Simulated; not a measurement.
**A Mg vacancy in wurtzite MgO, 95 atoms, charge −2**

How high is the barrier for this jump? The start is relaxed, a band joins it to the far end, and PBEsol and HSE06 are the levels used.

Method: density functional theory, PAW datasets, plane waves.

**1. The starting cell**

95 atoms (47 Mg, 48 O); a = 9.906 Å, b = 11.438 Å, c = 10.050 Å, α = 90.00°, β = 90.00°, γ = 90.00°. All atoms were shaken off their sites by about 0.02 Å along each axis. Defect site 1: (0.500, 0.417, 0.495).

Steps to follow: (2) PBEsol relaxation at the single k point (¼, ¼, ¼), on 1 × NVIDIA GB200 with 8 threads of Arm Neoverse-V2; (3) HSE06 single point at the single k point (¼, ¼, ¼), on 1 × NVIDIA GB200 with 8 threads of Arm Neoverse-V2; (4) PBEsol band at the single k point (¼, ¼, ¼), on 1 × NVIDIA GB200 with 8 threads of Arm Neoverse-V2; (5) HSE06 single point at the single k point (¼, ¼, ¼), on 1 × NVIDIA GB200 with 8 threads of Arm Neoverse-V2.

**2. Relaxation of the positions (PBEsol)**

in.yaml reads:

```yaml
crystal:
  lattice:
    - [9.905818, 0.000000, 0.000000]
    - [0.000000, 11.438253, 0.000000]
    - [0.000000, 0.000000, 10.049646]
  atoms:
    - { symbol: Mg, position: [0.167046, 0.081747, 0.246267] }
    - { symbol: Mg, position: [0.167542, 0.084055, 0.748535] }
    - { symbol: Mg, position: [0.002282, 0.331165, 0.242212] }
    - { symbol: Mg, position: [0.999595, 0.329627, 0.742206] }
    - { symbol: Mg, position: [0.501076, 0.085951, 0.243018] }
    - { symbol: Mg, position: [0.498846, 0.085053, 0.745050] }
    - { symbol: Mg, position: [0.334110, 0.332940, 0.241359] }
    - { symbol: Mg, position: [0.334287, 0.329387, 0.744734] }
    - { symbol: Mg, position: [0.167170, 0.583337, 0.244855] }
    - { symbol: Mg, position: [0.165829, 0.585269, 0.745116] }
    - { symbol: Mg, position: [0.004368, 0.829962, 0.244567] }
    - { symbol: Mg, position: [0.996932, 0.834124, 0.745055] }
    - { symbol: Mg, position: [0.836436, 0.081536, 0.245970] }
    - { symbol: Mg, position: [0.834300, 0.081356, 0.742208] }
    - { symbol: Mg, position: [0.667267, 0.334020, 0.243794] }
    - { symbol: Mg, position: [0.668174, 0.332768, 0.743904] }
    - { symbol: Mg, position: [0.500083, 0.583339, 0.247326] }
    - { symbol: Mg, position: [0.500362, 0.583649, 0.744970] }
    - { symbol: Mg, position: [0.336701, 0.834421, 0.243617] }
    - { symbol: Mg, position: [0.335512, 0.831642, 0.747941] }
    - { symbol: Mg, position: [0.836952, 0.583628, 0.243395] }
    - { symbol: Mg, position: [0.831834, 0.583221, 0.742956] }
    - { symbol: Mg, position: [0.666518, 0.833830, 0.244881] }
    - { symbol: Mg, position: [0.665802, 0.830817, 0.746085] }
    - { symbol: Mg, position: [0.998244, 0.166449, 0.498540] }
    - { symbol: Mg, position: [0.001503, 0.167514, 0.994287] }
    - { symbol: Mg, position: [0.330907, 0.166199, 0.495754] }
    - { symbol: Mg, position: [0.333650, 0.170641, 0.994515] }
    - { symbol: Mg, position: [0.163208, 0.413513, 0.491804] }
    - { symbol: Mg, position: [0.167573, 0.417363, 0.993936] }
    - { symbol: Mg, position: [0.002706, 0.665945, 0.494354] }
    - { symbol: Mg, position: [0.002509, 0.666186, 0.994749] }
    - { symbol: Mg, position: [0.667495, 0.165921, 0.496566] }
    - { symbol: Mg, position: [0.669199, 0.168855, 0.993564] }
    - { symbol: Mg, position: [0.499502, 0.414844, 0.992011] }
    - { symbol: Mg, position: [0.336124, 0.665778, 0.493011] }
    - { symbol: Mg, position: [0.331544, 0.665059, 0.992990] }
    - { symbol: Mg, position: [0.168324, 0.915103, 0.498145] }
    - { symbol: Mg, position: [0.164920, 0.916090, 0.993635] }
    - { symbol: Mg, position: [0.833661, 0.417667, 0.495276] }
    - { symbol: Mg, position: [0.832469, 0.416582, 0.994199] }
    - { symbol: Mg, position: [0.666419, 0.667828, 0.496759] }
    - { symbol: Mg, position: [0.666120, 0.667983, 0.990745] }
    - { symbol: Mg, position: [0.499834, 0.918649, 0.496172] }
    - { symbol: Mg, position: [0.502153, 0.920044, 0.998520] }
    - { symbol: Mg, position: [0.832870, 0.917137, 0.497207] }
    - { symbol: Mg, position: [0.836089, 0.919070, 0.994403] }
    - { symbol: O, position: [0.001309, 0.167315, 0.194901] }
    - { symbol: O, position: [0.996117, 0.169340, 0.689545] }
    - { symbol: O, position: [0.331437, 0.169639, 0.193175] }
    - { symbol: O, position: [0.332239, 0.165358, 0.697572] }
    - { symbol: O, position: [0.166190, 0.413971, 0.192882] }
    - { symbol: O, position: [0.166912, 0.419083, 0.694325] }
    - { symbol: O, position: [0.996490, 0.665820, 0.192590] }
    - { symbol: O, position: [0.998170, 0.668891, 0.694947] }
    - { symbol: O, position: [0.666047, 0.164346, 0.192119] }
    - { symbol: O, position: [0.668013, 0.166672, 0.692511] }
    - { symbol: O, position: [0.499922, 0.413430, 0.196169] }
    - { symbol: O, position: [0.501339, 0.416603, 0.693213] }
    - { symbol: O, position: [0.334038, 0.663492, 0.190447] }
    - { symbol: O, position: [0.331281, 0.667249, 0.698140] }
    - { symbol: O, position: [0.169086, 0.918566, 0.192277] }
    - { symbol: O, position: [0.164231, 0.917983, 0.692898] }
    - { symbol: O, position: [0.832224, 0.420606, 0.194241] }
    - { symbol: O, position: [0.829738, 0.418660, 0.693617] }
    - { symbol: O, position: [0.662510, 0.664919, 0.189036] }
    - { symbol: O, position: [0.668650, 0.668443, 0.693329] }
    - { symbol: O, position: [0.500001, 0.920166, 0.195243] }
    - { symbol: O, position: [0.497422, 0.919795, 0.690958] }
    - { symbol: O, position: [0.830661, 0.917381, 0.193989] }
    - { symbol: O, position: [0.831421, 0.917044, 0.693859] }
    - { symbol: O, position: [0.167688, 0.086441, 0.436703] }
    - { symbol: O, position: [0.168621, 0.083077, 0.942987] }
    - { symbol: O, position: [0.000080, 0.334819, 0.445726] }
    - { symbol: O, position: [0.000442, 0.332627, 0.942749] }
    - { symbol: O, position: [0.499235, 0.081975, 0.441295] }
    - { symbol: O, position: [0.497589, 0.081519, 0.944723] }
    - { symbol: O, position: [0.328515, 0.334213, 0.443272] }
    - { symbol: O, position: [0.331559, 0.336672, 0.945011] }
    - { symbol: O, position: [0.167308, 0.583891, 0.436341] }
    - { symbol: O, position: [0.169078, 0.579805, 0.942573] }
    - { symbol: O, position: [0.004489, 0.832644, 0.445669] }
    - { symbol: O, position: [0.000090, 0.832765, 0.943581] }
    - { symbol: O, position: [0.833920, 0.083250, 0.440075] }
    - { symbol: O, position: [0.835538, 0.084880, 0.941328] }
    - { symbol: O, position: [0.666111, 0.334113, 0.442677] }
    - { symbol: O, position: [0.666026, 0.329463, 0.944463] }
    - { symbol: O, position: [0.499345, 0.584989, 0.442802] }
    - { symbol: O, position: [0.495461, 0.587730, 0.944970] }
    - { symbol: O, position: [0.333859, 0.834068, 0.442197] }
    - { symbol: O, position: [0.331595, 0.831268, 0.941348] }
    - { symbol: O, position: [0.831546, 0.582669, 0.444443] }
    - { symbol: O, position: [0.835104, 0.581747, 0.943009] }
    - { symbol: O, position: [0.666424, 0.832884, 0.440073] }
    - { symbol: O, position: [0.668536, 0.833055, 0.947357] }
  symmetry: { detect: false }
kpoints:
  mp_grid: { grid: [1, 1, 1], shift: [0.25, 0.25, 0.25] }
hamiltonian:
  xc: pbesol
total_charge: -2
scf:
  occupations: { method: fermi_dirac, width: 0.01 }
relax:
  f_tol: 0.03
  max_steps: 80
  escape_saddle: false
  adjacent_minimum: "off"
output:
  forces: true
  eigenvalues: true
  populations: true
  charged_corrections: { epsilon: 8 }
```

On the command line:

```
$ dft run in.yaml --threads 8 --pin off --max-ram 118750MiB --runs-dir r --events-out ev --progress --plain --backend cuda --devices 0, --max-vram 170GiB
```

Only the run's report was kept, not its log:

```
                           item             value
                    plane waves             22267
                       k points                 1
                          bands               475
                      electrons               760
SCF iterations of the last step                 4
               free energy (eV)      -116899.2088
        E at zero smearing (eV)      -116899.2088
              Fermi energy (eV)             7.188
           largest force (eV/Å)  0.010 on atom 59
             monopole term (eV)             0.972
```

Wall time 5.4 s (1 × NVIDIA GB200 with 8 threads of Arm Neoverse-V2, shared host); peak host memory 1.9 GiB.

Recorded steps of the relaxation:

| accepted step | energy change (eV) | largest force component (eV/Å) | SCF cycles |
| --- | --- | --- | --- |
| 1 | 0.000 | 2.138 | 8 |
| 2 | -1.889 | 1.041 | 6 |
| 3 | -2.608 | 0.239 | 6 |
| 4 | -2.663 | 0.208 | 6 |
| 5 | -2.674 | 0.226 | 7 |
| 6 | -2.680 | 0.009 | 4 |
| 7 | -2.680 | 0.010 | 4 |

Largest shifts, less the median shift:

| atom | shift (Å) | dx | dy | dz |
| --- | --- | --- | --- | --- |
| O59 | 0.519 | -0.012 | 0.004 | 0.519 |
| Mg35 | 0.246 | 0.006 | 0.022 | -0.245 |
| O88 | 0.231 | 0.007 | 0.221 | -0.067 |
| O86 | 0.229 | 0.181 | -0.125 | -0.063 |
| O58 | 0.212 | 0.002 | 0.040 | -0.208 |
| O78 | 0.192 | -0.127 | -0.126 | -0.068 |
| O79 | 0.116 | -0.059 | -0.091 | -0.040 |
| O72 | 0.107 | -0.035 | -0.061 | 0.080 |

The shell about the vacant site (Å):

```
atom  before (Å)  after (Å)  own shift (Å)
 O86       1.968      2.195          0.228
 O78       2.011      2.196          0.192
 O88       1.995      2.226          0.231
 O59       1.994      2.514          0.521
 Mg7       3.179      3.110          0.070
Mg15       3.163      3.110          0.060
 Mg8       3.162      3.111          0.068
Mg17       3.134      3.111          0.049
```

Spacing of the frontier levels at the single k point (¼, ¼, ¼): 3.04 eV (5.666 to 8.710 eV).

**3. HSE06 on the final geometry**

in.yaml reads:

```yaml
crystal:
  lattice:
    - [9.905818, 0.000000, 0.000000]
    - [0.000000, 11.438253, 0.000000]
    - [0.000000, 0.000000, 10.049646]
  atoms:
    - { symbol: Mg, position: [0.167501, 0.085062, 0.247331] }
    - { symbol: Mg, position: [0.166156, 0.083939, 0.744795] }
    - { symbol: Mg, position: [0.000002, 0.335118, 0.247796] }
    - { symbol: Mg, position: [0.000011, 0.334696, 0.743094] }
    - { symbol: Mg, position: [0.500003, 0.082863, 0.245673] }
    - { symbol: Mg, position: [0.500004, 0.083088, 0.744011] }
    - { symbol: Mg, position: [0.337949, 0.335345, 0.246504] }
    - { symbol: Mg, position: [0.333532, 0.332942, 0.739416] }
    - { symbol: Mg, position: [0.167044, 0.582892, 0.245139] }
    - { symbol: Mg, position: [0.167346, 0.582982, 0.744543] }
    - { symbol: Mg, position: [0.999996, 0.833560, 0.246080] }
    - { symbol: Mg, position: [0.999996, 0.832759, 0.747067] }
    - { symbol: Mg, position: [0.832501, 0.085054, 0.247339] }
    - { symbol: Mg, position: [0.833842, 0.083938, 0.744775] }
    - { symbol: Mg, position: [0.662075, 0.335336, 0.246461] }
    - { symbol: Mg, position: [0.666481, 0.332941, 0.739435] }
    - { symbol: Mg, position: [0.500000, 0.579132, 0.246519] }
    - { symbol: Mg, position: [0.499998, 0.583829, 0.739485] }
    - { symbol: Mg, position: [0.333284, 0.831951, 0.247069] }
    - { symbol: Mg, position: [0.332793, 0.833523, 0.745023] }
    - { symbol: Mg, position: [0.832957, 0.582883, 0.245144] }
    - { symbol: Mg, position: [0.832648, 0.582981, 0.744532] }
    - { symbol: Mg, position: [0.666715, 0.831948, 0.247053] }
    - { symbol: Mg, position: [0.667201, 0.833512, 0.745030] }
    - { symbol: Mg, position: [0.999995, 0.169993, 0.494283] }
    - { symbol: Mg, position: [0.999996, 0.168317, 0.995589] }
    - { symbol: Mg, position: [0.333676, 0.166698, 0.493471] }
    - { symbol: Mg, position: [0.332996, 0.166200, 0.994637] }
    - { symbol: Mg, position: [0.169525, 0.416969, 0.493458] }
    - { symbol: Mg, position: [0.166774, 0.416222, 0.994588] }
    - { symbol: Mg, position: [0.999988, 0.666188, 0.495912] }
    - { symbol: Mg, position: [0.999997, 0.665894, 0.995625] }
    - { symbol: Mg, position: [0.666324, 0.166711, 0.493458] }
    - { symbol: Mg, position: [0.667015, 0.166193, 0.994631] }
    - { symbol: Mg, position: [0.500011, 0.416775, 0.967770] }
    - { symbol: Mg, position: [0.333655, 0.666536, 0.493831] }
    - { symbol: Mg, position: [0.333372, 0.667204, 0.994764] }
    - { symbol: Mg, position: [0.164936, 0.916895, 0.496721] }
    - { symbol: Mg, position: [0.166331, 0.917197, 0.996469] }
    - { symbol: Mg, position: [0.830446, 0.416953, 0.493459] }
    - { symbol: Mg, position: [0.833250, 0.416222, 0.994565] }
    - { symbol: Mg, position: [0.666320, 0.666523, 0.493809] }
    - { symbol: Mg, position: [0.666630, 0.667191, 0.994762] }
    - { symbol: Mg, position: [0.500000, 0.913872, 0.495013] }
    - { symbol: Mg, position: [0.500001, 0.915953, 0.995593] }
    - { symbol: Mg, position: [0.835042, 0.916885, 0.496720] }
    - { symbol: Mg, position: [0.833667, 0.917200, 0.996456] }
    - { symbol: O, position: [0.999997, 0.167501, 0.194136] }
    - { symbol: O, position: [0.000002, 0.167301, 0.693340] }
    - { symbol: O, position: [0.334186, 0.164514, 0.191477] }
    - { symbol: O, position: [0.333033, 0.163845, 0.692788] }
    - { symbol: O, position: [0.165729, 0.417815, 0.191333] }
    - { symbol: O, position: [0.165712, 0.417949, 0.692631] }
    - { symbol: O, position: [0.999996, 0.667431, 0.193311] }
    - { symbol: O, position: [0.999997, 0.667141, 0.694426] }
    - { symbol: O, position: [0.665821, 0.164499, 0.191463] }
    - { symbol: O, position: [0.666967, 0.163849, 0.692776] }
    - { symbol: O, position: [0.500005, 0.416971, 0.175563] }
    - { symbol: O, position: [0.500011, 0.417004, 0.745018] }
    - { symbol: O, position: [0.331229, 0.667220, 0.191332] }
    - { symbol: O, position: [0.331138, 0.668489, 0.692895] }
    - { symbol: O, position: [0.166487, 0.917269, 0.194261] }
    - { symbol: O, position: [0.165281, 0.916647, 0.695143] }
    - { symbol: O, position: [0.834281, 0.417811, 0.191307] }
    - { symbol: O, position: [0.834302, 0.417942, 0.692636] }
    - { symbol: O, position: [0.668774, 0.667211, 0.191324] }
    - { symbol: O, position: [0.668856, 0.668484, 0.692873] }
    - { symbol: O, position: [0.499996, 0.915220, 0.193776] }
    - { symbol: O, position: [0.500003, 0.915625, 0.693801] }
    - { symbol: O, position: [0.833511, 0.917267, 0.194251] }
    - { symbol: O, position: [0.834708, 0.916639, 0.695138] }
    - { symbol: O, position: [0.164088, 0.081108, 0.444839] }
    - { symbol: O, position: [0.165002, 0.082476, 0.943126] }
    - { symbol: O, position: [0.999975, 0.336322, 0.444955] }
    - { symbol: O, position: [0.000000, 0.333722, 0.941397] }
    - { symbol: O, position: [0.499992, 0.079578, 0.443502] }
    - { symbol: O, position: [0.499990, 0.081751, 0.942283] }
    - { symbol: O, position: [0.315621, 0.323199, 0.436604] }
    - { symbol: O, position: [0.325505, 0.328759, 0.941157] }
    - { symbol: O, position: [0.165183, 0.585045, 0.442942] }
    - { symbol: O, position: [0.166111, 0.583935, 0.942495] }
    - { symbol: O, position: [0.999981, 0.832559, 0.444153] }
    - { symbol: O, position: [0.999989, 0.833040, 0.945038] }
    - { symbol: O, position: [0.835882, 0.081098, 0.444850] }
    - { symbol: O, position: [0.834978, 0.082472, 0.943103] }
    - { symbol: O, position: [0.684323, 0.323208, 0.436568] }
    - { symbol: O, position: [0.674481, 0.328761, 0.941164] }
    - { symbol: O, position: [0.499971, 0.604387, 0.436270] }
    - { symbol: O, position: [0.499988, 0.592146, 0.941061] }
    - { symbol: O, position: [0.329933, 0.835791, 0.444678] }
    - { symbol: O, position: [0.332108, 0.834904, 0.943173] }
    - { symbol: O, position: [0.834784, 0.585037, 0.442946] }
    - { symbol: O, position: [0.833864, 0.583931, 0.942475] }
    - { symbol: O, position: [0.670032, 0.835776, 0.444661] }
    - { symbol: O, position: [0.667865, 0.834893, 0.943177] }
  symmetry: { detect: false }
kpoints:
  mp_grid: { grid: [1, 1, 1], shift: [0.25, 0.25, 0.25] }
hamiltonian:
  xc: hse06
total_charge: -2
scf:
  occupations: { method: fermi_dirac, width: 0.01 }
output:
  forces: true
  eigenvalues: true
  populations: true
  charged_corrections: { epsilon: 8 }
  eigenstates: { kpoints: [[0.25, 0.25, 0.25]], e_range: [-6.0, 6.0], localisation: true }
```

On the command line:

```
$ dft run in.yaml --threads 8 --pin off --max-ram 118750MiB --runs-dir r --events-out ev --progress --plain --backend cuda --devices 0, --max-vram 170GiB
```

Only the run's report was kept, not its log:

| item | value |
| --- | --- |
| plane waves | 22267 |
| k points | 1 |
| bands | 475 |
| electrons | 760 |
| SCF iterations | 17 |
| outer exchange loops | 2 |
| free energy (eV) | -117776.1585 |
| E at zero smearing (eV) | -117776.1585 |
| Fermi energy (eV) | 6.981 |
| largest force (eV/Å) | 0.121 on atom 86 |
| monopole term (eV) | 0.972 |

Run time: 23 s. Hardware: 1 × NVIDIA GB200 with 8 threads of Arm Neoverse-V2, shared host; peak host memory 4 GiB.

Spacing of the frontier levels at the single k point (¼, ¼, ¼): 4.69 eV (4.638 to 9.323 eV).

Frontier states and how far they spread:

```
level (eV)  spin  filling  atoms sharing it  main element  its share  largest atom
     -0.27  both     2.00               6.4             O       0.93    O59 (0.25)
     -0.11  both     2.00               3.6             O       0.93    O88 (0.44)
      0.00  both     2.00               3.3             O       0.94    O86 (0.40)
      4.69  both     0.00              91.0             O       0.53             –
```

On these atoms HSE06 leaves forces up to 0.12 eV/Å (on O86), as they were relaxed at another level of theory (and may have been on other k points).

**4. The band**

in.yaml reads:

```yaml
crystal:
  lattice:
    - [9.905818, 0.000000, 0.000000]
    - [0.000000, 11.438253, 0.000000]
    - [0.000000, 0.000000, 10.049646]
  atoms:
    - { symbol: Mg, position: [0.167501, 0.085062, 0.247331] }
    - { symbol: Mg, position: [0.166156, 0.083939, 0.744795] }
    - { symbol: Mg, position: [0.000002, 0.335118, 0.247796] }
    - { symbol: Mg, position: [0.000011, 0.334696, 0.743094] }
    # ... 3 atom lines left out here ...
    - { symbol: Mg, position: [0.333532, 0.332942, 0.739416] }
    # ... 7 atom lines left out here ...
    - { symbol: Mg, position: [0.666481, 0.332941, 0.739435] }
    - { symbol: Mg, position: [0.500000, 0.579132, 0.246519] }
    - { symbol: Mg, position: [0.499998, 0.583829, 0.739485] }
    # ... 39 atom lines left out here ...
    - { symbol: O, position: [0.500005, 0.416971, 0.175563] }
    - { symbol: O, position: [0.500011, 0.417004, 0.745018] }
    # ... 18 atom lines left out here ...
    - { symbol: O, position: [0.315621, 0.323199, 0.436604] }
    # ... 7 atom lines left out here ...
    - { symbol: O, position: [0.684323, 0.323208, 0.436568] }
    # ... 1 atom line left out here ...
    - { symbol: O, position: [0.499971, 0.604387, 0.436270] }
    # ... 7 atom lines left out here ...
  symmetry: { detect: false }
kpoints:
  mp_grid: { grid: [1, 1, 1], shift: [0.25, 0.25, 0.25] }
hamiltonian:
  xc: pbesol
total_charge: -2
scf:
  occupations: { method: fermi_dirac, width: 0.01 }
neb:
  images: 5
  f_tol: 0.06
  max_iterations: 90
  relax_end_points: true
  final_atoms:
    - { symbol: Mg, position: [0.167501, 0.085062, 0.247331] }
    - { symbol: Mg, position: [0.166156, 0.083939, 0.744795] }
    - { symbol: Mg, position: [0.000002, 0.335118, 0.247796] }
    - { symbol: Mg, position: [0.000011, 0.334696, 0.743094] }
    # ... 3 atom lines left out here ...
    - { symbol: Mg, position: [0.333532, 0.332942, 0.739416] }
    # ... 7 atom lines left out here ...
    - { symbol: Mg, position: [0.666481, 0.332941, 0.739435] }
    - { symbol: Mg, position: [0.500000, 0.416670, 0.494820] }
    - { symbol: Mg, position: [0.499998, 0.583829, 0.739485] }
    # ... 39 atom lines left out here ...
    - { symbol: O, position: [0.500005, 0.416971, 0.175563] }
    - { symbol: O, position: [0.500011, 0.417004, 0.745018] }
    # ... 18 atom lines left out here ...
    - { symbol: O, position: [0.315621, 0.323199, 0.436604] }
    # ... 7 atom lines left out here ...
    - { symbol: O, position: [0.684323, 0.323208, 0.436568] }
    # ... 1 atom line left out here ...
    - { symbol: O, position: [0.499971, 0.604387, 0.436270] }
    # ... 7 atom lines left out here ...
```

On the command line:

```
$ dft run in.yaml --threads 8 --pin off --max-ram 118750MiB --runs-dir r --events-out ev --progress --plain --backend cuda --devices 0, --max-vram 170GiB
```

From the report of the run (the log itself wasn't saved):

| item | value |
| --- | --- |
| plane waves | 22267 |
| k points | 1 |
| bands | 475 |
| electrons | 760 |
| SCF iterations of the last step | 6 |
| free energy (eV) | -116897.9457 |
| E at zero smearing (eV) | -116897.9457 |
| Fermi energy (eV) | 7.013 |
| largest force (eV/Å) | 0.025 on atom 17 |

Wall time 33 s (1 × NVIDIA GB200 with 8 threads of Arm Neoverse-V2, shared host); peak host memory 2.7 GiB.

Images of the final band:

```csv
image,path (Å),energy (eV),Mg17: x,y,z (Å)
0,0.00,0.000,4.953,6.624,2.477
1,0.83,0.427,4.953,6.321,2.863
2,1.66,1.263,4.954,5.740,3.340
3,2.28,0.760,4.953,5.285,3.706
4,2.91,0.376,4.953,4.959,4.049
5,3.53,0.261,4.953,4.852,4.417
6,4.15,0.000,4.953,4.763,4.918
```

At the highest image the nearest atoms to Mg17 are O88 at 1.88 Å, O58 at 1.93 Å, O86 at 2.68 Å, O78 at 2.68 Å, O66 at 2.82 Å.

The barrier read from these images is 1.26 eV, at the single k point (¼, ¼, ¼) in a cell of 95 atoms; the order of the top was left open. 

(Continued in part 2 of 2.)
